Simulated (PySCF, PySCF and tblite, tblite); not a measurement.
# C5H11Ga: a path driven as a shift of bonds, and NMR exchange, part 2 of 2

PySCF and tblite. Atoms count from 0. The steps go on from the part before.

## 11. Shieldings, saddle of leg 1: revPBE/pcSseg-1

Job settings and geometry (Å):

```
{"job": {"kind": "nmr", "xc": "revPBE", "basis": "pcSseg-1", "pop": false}, "charge": 0, "multiplicity": 1}
C      1.480305     0.400297    -1.003158
C      1.714211    -0.020683     0.322386
C      1.109790    -1.172455     0.867328
Ga    -0.497294     0.119060     0.001495
C     -1.115892     1.658646     1.173917
C     -1.577113    -1.085969    -1.226160
H      1.988883     1.297648    -1.335194
H      1.446798    -0.376977    -1.764764
H      2.104154     0.717417     1.020223
H      1.053171    -2.047386     0.221890
H      1.348865    -1.418482     1.895165
H     -1.580564     2.447855     0.577548
H     -1.852675     1.324733     1.908821
H     -0.267868     2.090214     1.711332
H     -2.077558    -0.496721    -1.997930
H     -2.346183    -1.617777    -0.661364
H     -0.931032    -1.819420    -1.711534
```

The program printed:

```text
coarse grid: 60512 points
cycle   1  E = -2121.2903324578  dE = -2.498e-01  |g| = 1.469e+00  |ddm| = 3.793e+00
cycle   2  E = -2120.8445003550  dE =  4.458e-01  |g| = 2.159e+00  |ddm| = 2.368e+00
cycle   3  E = -2121.5528104191  dE = -7.083e-01  |g| = 1.382e-01  |ddm| = 1.721e+00
cycle   4  E = -2121.5560422112  dE = -3.232e-03  |g| = 6.084e-02  |ddm| = 2.211e-01
cycle   5  E = -2121.5570820560  dE = -1.040e-03  |g| = 1.754e-02  |ddm| = 8.413e-02
cycle   6  E = -2121.5571580594  dE = -7.600e-05  |g| = 4.722e-03  |ddm| = 2.010e-02
cycle   7  E = -2121.5571634426  dE = -5.383e-06  |g| = 1.935e-03  |ddm| = 6.046e-03
final grid: 128424 points
cycle   8  E = -2121.5572170307  dE =  2.476e-06  |g| = 3.739e-03  |ddm| = 6.489e-03
cycle   9  E = -2121.5572054654  dE =  1.157e-05  |g| = 7.482e-03  |ddm| = 1.044e-02
cycle  10  E = -2121.5572206182  dE = -1.515e-05  |g| = 6.156e-04  |ddm| = 7.183e-03
cycle  11  E = -2121.5572207108  dE = -9.256e-08  |g| = 5.600e-05  |ddm| = 5.548e-04
cycle  12  E = -2121.5572207116  dE = -8.167e-10  |g| = 1.782e-05  |ddm| = 7.574e-05
converged SCF energy = -2121.5572207116

GIAO shielding tensors (ppm)
atom      isotropic    diamagn.    paramagn.     s11        s22        s33       span
  0 C      120.493     254.952    -134.459     65.973    133.071    162.436     96.463
  1 C       18.941     259.312    -240.371    -89.344    -15.066    161.233    250.577
  2 C      120.484     254.959    -134.474     65.964    133.068    162.422     96.458
  3 Ga    1651.299    2640.786    -989.487   1243.047   1301.787   2409.061   1166.014
  4 C      186.209     252.018     -65.809    174.017    183.529    201.080     27.063
  5 C      184.018     251.901     -67.883    167.318    180.268    204.469     37.151
  6 H       28.084      31.732      -3.648     24.928     25.724     33.601      8.673
  7 H       28.645      32.622      -3.977     24.195     25.776     35.963     11.768
  8 H       24.727      33.042      -8.315     21.273     24.861     28.047      6.774
  9 H       28.644      32.623      -3.979     24.193     25.775     35.964     11.770
 10 H       28.082      31.732      -3.649     24.927     25.721     33.600      8.673
 11 H       31.519      30.478       1.041     26.644     28.692     39.221     12.577
 12 H       31.522      30.475       1.047     26.646     28.696     39.224     12.578
 13 H       32.413      32.051       0.362     26.436     30.257     40.546     14.109
 14 H       31.042      30.398       0.643     26.215     28.404     38.507     12.292
 15 H       31.044      30.396       0.647     26.216     28.405     38.509     12.293
 16 H       32.202      31.975       0.227     26.461     29.447     40.699     14.237
```

Run time: 34 s. Hardware: 1 thread of Arm Neoverse V1, shared host; peak memory 0.78 GiB.

This run: HOMO -5.43 eV, LUMO -1.55 eV; dipole 0.64 D.

## 12. Shieldings, end: revPBE/pcSseg-1

Job settings and geometry (Å):

```
{"job": {"kind": "nmr", "xc": "revPBE", "basis": "pcSseg-1", "pop": false}, "charge": 0, "multiplicity": 1}
C      1.310515     0.175444    -0.868178
C      1.910282    -0.270784     0.414880
C      2.292962    -1.510897     0.683354
Ga    -0.740032     0.408074    -0.586146
C     -1.408356     1.891082     0.662561
C     -2.068400    -0.856790    -1.504492
H      1.738439     1.139149    -1.168965
H      1.495009    -0.557204    -1.661197
H      2.019343     0.497512     1.175237
H      2.207412    -2.299226    -0.048033
H      2.707719    -1.786561     1.638231
H     -1.463155     2.851840     0.142488
H     -2.407846     1.664226     1.043369
H     -0.738469     2.019758     1.516949
H     -2.872191    -0.292520    -1.985039
H     -2.530341    -1.520875    -0.768472
H     -1.584683    -1.478595    -2.261840
```

The program printed:

```text
coarse grid: 60512 points
cycle   1  E = -2121.2807685605  dE = -3.704e-01  |g| = 1.484e+00  |ddm| = 3.755e+00
cycle   2  E = -2120.7348014530  dE =  5.460e-01  |g| = 2.241e+00  |ddm| = 2.563e+00
cycle   3  E = -2121.5547742113  dE = -8.200e-01  |g| = 1.903e-01  |ddm| = 1.952e+00
cycle   4  E = -2121.5594796123  dE = -4.705e-03  |g| = 1.472e-01  |ddm| = 4.038e-01
cycle   5  E = -2121.5652935181  dE = -5.814e-03  |g| = 5.526e-02  |ddm| = 1.690e-01
cycle   6  E = -2121.5660616465  dE = -7.681e-04  |g| = 1.457e-02  |ddm| = 5.444e-02
cycle   7  E = -2121.5661174178  dE = -5.577e-05  |g| = 2.760e-03  |ddm| = 1.522e-02
cycle   8  E = -2121.5661192849  dE = -1.867e-06  |g| = 1.171e-03  |ddm| = 3.942e-03
final grid: 128424 points
cycle   9  E = -2121.5660667545  dE =  8.822e-07  |g| = 2.223e-03  |ddm| = 4.190e-03
cycle  10  E = -2121.5660632025  dE =  3.552e-06  |g| = 4.246e-03  |ddm| = 6.098e-03
cycle  11  E = -2121.5660680818  dE = -4.879e-06  |g| = 1.265e-04  |ddm| = 4.040e-03
cycle  12  E = -2121.5660680856  dE = -3.748e-09  |g| = 4.354e-05  |ddm| = 1.423e-04
cycle  13  E = -2121.5660680861  dE = -5.180e-10  |g| = 1.233e-05  |ddm| = 4.794e-05
converged SCF energy = -2121.5660680861

GIAO shielding tensors (ppm)
atom      isotropic    diamagn.    paramagn.     s11        s22        s33       span
  0 C      142.323     252.328    -110.005    109.289    151.554    166.127     56.838
  1 C       45.019     255.793    -210.773    -66.702     46.202    155.557    222.260
  2 C       70.497     252.984    -182.487    -32.422     92.719    151.195    183.616
  3 Ga    1046.279    2639.428   -1593.149    840.992   1103.586   1194.259    353.267
  4 C      178.995     252.612     -73.617    161.695    183.539    191.750     30.055
  5 C      177.110     252.188     -75.078    160.944    177.861    192.524     31.580
  6 H       29.291      31.001      -1.710     26.309     27.640     33.925      7.616
  7 H       29.107      32.835      -3.728     26.086     28.485     32.749      6.663
  8 H       25.441      32.830      -7.389     23.298     24.309     28.717      5.419
  9 H       26.598      32.255      -5.657     23.328     25.908     30.560      7.232
 10 H       26.783      29.943      -3.160     23.651     25.811     30.887      7.236
 11 H       31.520      29.921       1.598     27.810     28.149     38.600     10.790
 12 H       31.105      30.634       0.471     26.571     29.145     37.601     11.030
 13 H       31.074      32.404      -1.330     26.230     29.381     37.612     11.381
 14 H       31.199      29.349       1.849     26.930     28.896     37.770     10.840
 15 H       31.188      31.224      -0.036     27.445     28.352     37.767     10.321
 16 H       31.129      31.315      -0.186     26.390     29.143     37.852     11.462
```

It took 33 s on 1 thread of Arm Neoverse V1, shared host; peak memory 0.78 GiB.

Key values: HOMO -5.32 eV, LUMO -1.55 eV; dipole 0.86 D.

## 13. Barriers, rates and exchange

Job settings and geometry (Å):

```
{"job": {"smiles": "C=C[CH2][Ga]([CH3])[CH3]", "charge": 0, "mult": 1, "motion": "shift", "what": "1,3-shift of an allyl metalloid", "atoms": [3, 2, 0], "drives": [{"terms": [["d", [3, 2], 1], ["d", [3, 0], -1]], "neg": true, "n": 14}], "study": "path", "level": {"kind": "nmr", "xc": "revPBE", "basis": "pcSseg-1"}, "fields": [90, 100, 270], "first": 0, "seed": 646, "refine": {"xc": "PBE0", "basis": "def2-SVP"}, "kind": "path"}, "charge": 0, "multiplicity": 1}
C      2.597092     1.126016    -0.366223
C      1.995176     0.146357     0.295866
C      1.170511    -0.912816    -0.327100
Ga    -0.835462    -0.343878    -0.265526
C     -1.303332     1.597096     0.180866
C     -2.285873    -1.745790    -0.662374
H      3.173957     1.884268     0.135508
H      2.544845     1.193081    -1.442101
H      2.073485     0.109784     1.378172
H      1.446058    -1.060588    -1.377564
H      1.283570    -1.869494     0.194661
H     -0.696262     2.287998    -0.409770
H     -2.357386     1.812202    -0.013137
H     -1.103236     1.811653     1.234391
H     -2.902728    -1.431473    -1.508982
H     -2.952838    -1.870604     0.195261
H     -1.854576    -2.721781    -0.900993
```

The program printed:

```text
stationary points (kcal/mol above the start)
  n  kind          group   xTB      DFT    lowest mode
  0  minimum      C1       0.00     0.00      25.0
  1  saddle       Cs       9.06     3.74    -197.6
  2  minimum      C1       0.92    -0.51     -36.4

GFN2-xTB energies: T/K, barrier G, reaction G (kcal/mol), k forward, k back (1/s)
 150.00     9.71     0.83      0.022       0.36
 200.00     9.98     0.79       52.3        385
 250.00    10.24     0.76   5.78e+03   2.65e+04
 298.15    10.50     0.72   1.25e+05    4.2e+05
 350.00    10.78     0.68   1.36e+06   3.62e+06
 400.00    11.04     0.65   7.71e+06   1.74e+07
 500.00    11.56     0.58   9.18e+07   1.65e+08

revPBE/pcSseg-1 + D3(BJ) energies: T/K, barrier G, reaction G (kcal/mol), k forward, k back (1/s)
 150.00     4.39    -0.59   1.26e+06   1.72e+05
 200.00     4.65    -0.63   3.44e+07   6.99e+06
 250.00     4.92    -0.67   2.61e+08   6.76e+07
 298.15     5.18    -0.71   9.95e+08   3.02e+08
 350.00     5.45    -0.74   2.86e+09   9.83e+08
 400.00     5.72    -0.78   6.25e+09   2.35e+09
 500.00     6.24    -0.84   1.95e+10   8.34e+09
```

Barriers by level (kcal/mol; entropies in cal/(mol K)). Zero-point and thermal terms come from xTB in every row. ΔG‡ leaves symmetry out; the rate counts one path; effective ΔG‡, where given, is the barrier that would give that rate by Eyring's equation alone:

| level | ΔE‡ | with zero-point | ΔH‡ | ΔS‡ | ΔG‡ (298 K) | ΔE of reaction | k at 298 K (1/s) | effective ΔG‡ |
| --- | --- | --- | --- | --- | --- | --- | --- | --- |
| GFN2-xTB | 9.06 | 9.08 | 8.16 | -7.8 | 10.50 | 0.92 | 1.2e+05 | 10.50 |
| revPBE/pcSseg-1 + D3(BJ) | 3.74 | 3.76 | 2.84 | -7.8 | 5.18 | -0.51 | 1e+09 | 5.18 |

Sites that the driver pairs across this motion, and where their lines would merge (no couplings; faster rotations or exchange between molecules can average them sooner):

| nucleus | sites: shielding (ppm) | proton frequency (MHz) | spread (Hz) | coalescence (K) | lines at 298 K |
| --- | --- | --- | --- | --- | --- |
| 13C | C2: 141.0; C2 (end): 70.5 | 270 | 4787 | not given | – |
| 13C | C0: 72.8; C0 (end): 142.3 | 270 | 4724 | not given | – |
| 1H | H9: 29.45; H9 (end): 26.60 | 270 | 770 | not given | – |
| 1H | H10: 29.31; H10 (end): 26.78 | 270 | 681 | not given | – |
| 1H | H6: 26.77; H6 (end): 29.29 | 270 | 680 | not given | – |
| 1H | H7: 26.70; H7 (end): 29.11 | 270 | 650 | not given | – |
| 13C | C1: 39.1; C1 (end): 45.0 | 270 | 400 | not given | – |
| 13C | C5: 175.7; C5 (end): 177.1 | 270 | 98 | not given | – |

A dash: the driver gave no coalescence for this row (it judged the minor form too scarce).

Rows that set an atom against itself at the end compare its shielding in the two forms.

## 14. Shieldings, start: revPBE/pcSseg-1

Job settings and geometry (Å):

```
{"job": {"kind": "nmr", "xc": "revPBE", "basis": "pcSseg-1", "scf": {"max_cycle": 3}, "pop": false}, "charge": 0, "multiplicity": 1}
C      2.597092     1.126016    -0.366223
C      1.995176     0.146357     0.295866
C      1.170511    -0.912816    -0.327100
Ga    -0.835462    -0.343878    -0.265526
C     -1.303332     1.597096     0.180866
C     -2.285873    -1.745790    -0.662374
H      3.173957     1.884268     0.135508
H      2.544845     1.193081    -1.442101
H      2.073485     0.109784     1.378172
H      1.446058    -1.060588    -1.377564
H      1.283570    -1.869494     0.194661
H     -0.696262     2.287998    -0.409770
H     -2.357386     1.812202    -0.013137
H     -1.103236     1.811653     1.234391
H     -2.902728    -1.431473    -1.508982
H     -2.952838    -1.870604     0.195261
H     -1.854576    -2.721781    -0.900993
```

The program printed:

```text
final grid: 128424 points
cycle   1  E = -2121.2780887858  dE = -3.658e-01  |g| = 1.485e+00  |ddm| = 3.754e+00
cycle   2  E = -2120.7973738903  dE =  4.807e-01  |g| = 2.196e+00  |ddm| = 2.519e+00
cycle   3  E = -2121.5598214403  dE = -7.624e-01  |g| = 1.421e-01  |ddm| = 1.832e+00
SCF not converged, last energy = -2121.5598214403
```

It took 9.5 s on 1 thread of Arm Neoverse V1, shared host; peak memory 0.66 GiB.

Diagnosis: The cap of 3 cycles ended the SCF at a gradient of 1.4e-01. Cure: raise the cap. Numbers from the part that failed are no properties of the molecule.

## 15. Single-point energy, saddle of leg 1: revPBE/pcSseg-1

Job settings and geometry (Å):

```
{"job": {"kind": "sp", "xc": "revPBE", "basis": "pcSseg-1", "scf": {"max_cycle": 3}, "pop": false}, "charge": 0, "multiplicity": 1}
C      1.480305     0.400297    -1.003158
C      1.714211    -0.020683     0.322386
C      1.109790    -1.172455     0.867328
Ga    -0.497294     0.119060     0.001495
C     -1.115892     1.658646     1.173917
C     -1.577113    -1.085969    -1.226160
H      1.988883     1.297648    -1.335194
H      1.446798    -0.376977    -1.764764
H      2.104154     0.717417     1.020223
H      1.053171    -2.047386     0.221890
H      1.348865    -1.418482     1.895165
H     -1.580564     2.447855     0.577548
H     -1.852675     1.324733     1.908821
H     -0.267868     2.090214     1.711332
H     -2.077558    -0.496721    -1.997930
H     -2.346183    -1.617777    -0.661364
H     -0.931032    -1.819420    -1.711534
```

The program printed:

```text
final grid: 128424 points
cycle   1  E = -2121.2904689334  dE = -2.498e-01  |g| = 1.469e+00  |ddm| = 3.793e+00
cycle   2  E = -2120.8447531632  dE =  4.457e-01  |g| = 2.159e+00  |ddm| = 2.368e+00
cycle   3  E = -2121.5528656224  dE = -7.081e-01  |g| = 1.382e-01  |ddm| = 1.721e+00
SCF not converged, last energy = -2121.5528656224
```

Run time: 9.1 s. Hardware: 1 thread of Arm Neoverse V1, shared host; peak memory 0.66 GiB.

Why it failed: The cap of 3 cycles ended the SCF at a gradient of 1.4e-01. Cure: raise the cap. Numbers from the part that failed are no properties of the molecule.

## 16. Shieldings, end: revPBE/pcSseg-1

Job settings and geometry (Å):

```
{"job": {"kind": "nmr", "xc": "revPBE", "basis": "pcSseg-1", "scf": {"max_cycle": 3}, "pop": false}, "charge": 0, "multiplicity": 1}
C      1.310515     0.175444    -0.868178
C      1.910282    -0.270784     0.414880
C      2.292962    -1.510897     0.683354
Ga    -0.740032     0.408074    -0.586146
C     -1.408356     1.891082     0.662561
C     -2.068400    -0.856790    -1.504492
H      1.738439     1.139149    -1.168965
H      1.495009    -0.557204    -1.661197
H      2.019343     0.497512     1.175237
H      2.207412    -2.299226    -0.048033
H      2.707719    -1.786561     1.638231
H     -1.463155     2.851840     0.142488
H     -2.407846     1.664226     1.043369
H     -0.738469     2.019758     1.516949
H     -2.872191    -0.292520    -1.985039
H     -2.530341    -1.520875    -0.768472
H     -1.584683    -1.478595    -2.261840
```

The program printed:

```text
final grid: 128424 points
cycle   1  E = -2121.2807853259  dE = -3.704e-01  |g| = 1.484e+00  |ddm| = 3.755e+00
cycle   2  E = -2120.7349378376  dE =  5.458e-01  |g| = 2.240e+00  |ddm| = 2.563e+00
cycle   3  E = -2121.5547272858  dE = -8.198e-01  |g| = 1.903e-01  |ddm| = 1.952e+00
SCF not converged, last energy = -2121.5547272858
```

Wall time 8.9 s (1 thread of Arm Neoverse V1, shared host); peak memory 0.66 GiB.

**What went wrong.** The cap of 3 cycles ended the SCF at a gradient of 1.9e-01. Cure: raise the cap. Numbers from the part that failed are no properties of the molecule.

## 17. Second level: revPBE/pcSseg-1 + D3(BJ)

Job settings and geometry (Å):

```
{"job": {"smiles": "C=C[CH2][Ga]([CH3])[CH3]", "charge": 0, "mult": 1, "motion": "shift", "what": "1,3-shift of an allyl metalloid", "atoms": [3, 2, 0], "drives": [{"terms": [["d", [3, 2], 1], ["d", [3, 0], -1]], "neg": true, "n": 14}], "study": "path", "level": {"kind": "nmr", "xc": "revPBE", "basis": "pcSseg-1", "bad": "too few SCF cycles", "scf": {"max_cycle": 3}}, "fields": [90, 100, 270], "first": 0, "seed": 646, "refine": {"xc": "PBE0", "basis": "def2-SVP"}, "kind": "pathvar"}, "charge": 0, "multiplicity": 1}
C      2.597092     1.126016    -0.366223
C      1.995176     0.146357     0.295866
C      1.170511    -0.912816    -0.327100
Ga    -0.835462    -0.343878    -0.265526
C     -1.303332     1.597096     0.180866
C     -2.285873    -1.745790    -0.662374
H      3.173957     1.884268     0.135508
H      2.544845     1.193081    -1.442101
H      2.073485     0.109784     1.378172
H      1.446058    -1.060588    -1.377564
H      1.283570    -1.869494     0.194661
H     -0.696262     2.287998    -0.409770
H     -2.357386     1.812202    -0.013137
H     -1.103236     1.811653     1.234391
H     -2.902728    -1.431473    -1.508982
H     -2.952838    -1.870604     0.195261
H     -1.854576    -2.721781    -0.900993
```

The program printed:

```text
stationary points (kcal/mol above the start)
  n  kind          group   xTB      DFT    lowest mode
  0  minimum      C1       0.00     0.00      25.0
  1  saddle       Cs       9.06     3.39    -197.6
  2  minimum      C1       0.92     3.53     -36.4

GFN2-xTB energies: T/K, barrier G, reaction G (kcal/mol), k forward, k back (1/s)
 150.00     9.71     0.83      0.022       0.36
 200.00     9.98     0.79       52.3        385
 250.00    10.24     0.76   5.78e+03   2.65e+04
 298.15    10.50     0.72   1.25e+05    4.2e+05
 350.00    10.78     0.68   1.36e+06   3.62e+06
 400.00    11.04     0.65   7.71e+06   1.74e+07
 500.00    11.56     0.58   9.18e+07   1.65e+08

revPBE/pcSseg-1 + D3(BJ) energies: T/K, barrier G, reaction G (kcal/mol), k forward, k back (1/s)
 150.00     4.04     3.44   4.02e+06   4.18e+11
 200.00     4.31     3.40   8.22e+07   4.31e+11
 250.00     4.57     3.37   5.23e+08   4.59e+11
 298.15     4.83     3.33   1.78e+09   4.94e+11
 350.00     5.11     3.29   4.71e+09   5.37e+11
 400.00     5.37     3.26   9.66e+09   5.83e+11
 500.00     5.89     3.19   2.76e+10   6.87e+11
```

This level is unsound on purpose: too few SCF cycles. Its values are not to be used.

The study is incomplete (a stage failed or time ran out), so no barrier is given.

## 18. Results

The summary covers parts 1 to 2.

```
                               quantity                             value
     barrier (revPBE/pcSseg-1 + D3(BJ))  ΔE‡ 3.7, ΔG‡(298 K) 5.2 kcal/mol
                     barrier (GFN2-xTB)                  ΔE‡ 9.1 kcal/mol
                          rate at 298 K                         1e+09 s⁻¹
                        end of the path      -0.5 kcal/mol from the start
stages that failed or stayed incomplete                                 6
```

DFT puts the top 3.7 kcal/mol above the start (xTB: 9.1); the rate from the DFT barrier is 1e+09 s⁻¹ at 298 K. An error of 1.4 kcal/mol changes that rate tenfold. It was not proven that each saddle links the two ends. A minimum keeps an imaginary mode. The DFT refinement failed, so xTB geometries stand.
